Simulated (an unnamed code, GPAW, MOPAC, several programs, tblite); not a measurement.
What each method gives for TiOS (Janus 1T monolayer)

TiOS as a Janus 1T monolayer, relaxed with r2SCAN in the unnamed code, was computed with several methods. In-plane lattice: a = 3.167 Å, b = 3.167 Å, γ = 120.0°; thickness between the outer nuclei 2.36 Å. Ti has 3 O at 1.99 Å and 3 S at 2.41 Å; O has 3 Ti at 1.99 Å; S has 3 Ti at 2.41 Å. Computed, not measured; no magnetism was allowed, and whether the structure is a known phase isn't checked.

```xyz
3
Lattice="3.1668 0.0000 0.0000 -1.5834 2.7425 0.0000 0.0000 0.0000 29.5360" Properties=species:S:1:pos:R:3 pbc="T T F"
Ti    0.0000    0.0000    9.2628
O     0.0000    1.8283   10.0483
S     1.5834    0.9142    7.6889
```
The sheet repeats along a and b alone.

Gaps and times are for a single point on this cell. Times are rough, from shared hosts (Arm Neoverse V2), and each method has its own mesh and cell size. PM6 (MOPAC), PM7 (MOPAC), GFN1-xTB (tblite), GFN2-xTB (tblite) treat a cluster of cells at its zone centre, which samples few k points: where these miss a band edge, the gap comes out too large for that reason alone. Gaps from k meshes are read at a limited set of points (mesh, symmetry points, PBE's band edges), so each method's own least gap may be somewhat smaller. xTB and the PM methods were fitted mostly to molecules, and can miss a solid's gap by electronvolts. Minimal bases can be far off for gaps. GLLB-SC's gap includes the derivative discontinuity. d marks a direct gap, i an indirect one (no mark: not told apart), a dash a value that wasn't computed or didn't pass its checks.

```json
{"method": "GFN1-xTB (tblite)", "kind": "tight binding", "gap (eV)": "0.38", "atoms computed": "27"}
{"method": "GFN2-xTB (tblite)", "kind": "tight binding", "gap (eV)": "0.25", "atoms computed": "27"}
{"method": "light PBE (260 eV and a coarse mesh)", "kind": "light plane-wave", "gap (eV)": "0.64 i", "atoms computed": "3", "processor time": "2.8 s"}
{"method": "PM7 (MOPAC)", "kind": "semi-empirical", "gap (eV)": "4.64", "atoms computed": "27"}
{"method": "PM6 (MOPAC)", "kind": "semi-empirical", "gap (eV)": "3.95", "atoms computed": "27"}
{"method": "PBE/single zeta (GPAW)", "kind": "small basis", "gap (eV)": "0.54 d", "atoms computed": "3"}
{"method": "PBE", "kind": "semilocal", "gap (eV)": "0.62 d", "atoms computed": "3", "processor time": "10 s"}
{"method": "r2SCAN", "kind": "semilocal", "gap (eV)": "0.82 d", "atoms computed": "3", "processor time": "27 s"}
{"method": "GLLB-SC (GPAW)", "kind": "model potential", "gap (eV)": "1.30", "atoms computed": "3"}
```

Against r2SCAN (0.82 eV) and with closed or daggered gaps left aside, the nearest gap at the points sampled is that of light PBE (260 eV and a coarse mesh) (-0.18 eV) and the farthest that of PM7 (MOPAC) (+3.82 eV). r2SCAN is only a yardstick of convenience: semilocal gaps usually lie below measured ones, which GLLB-SC and hybrids aim to mend.
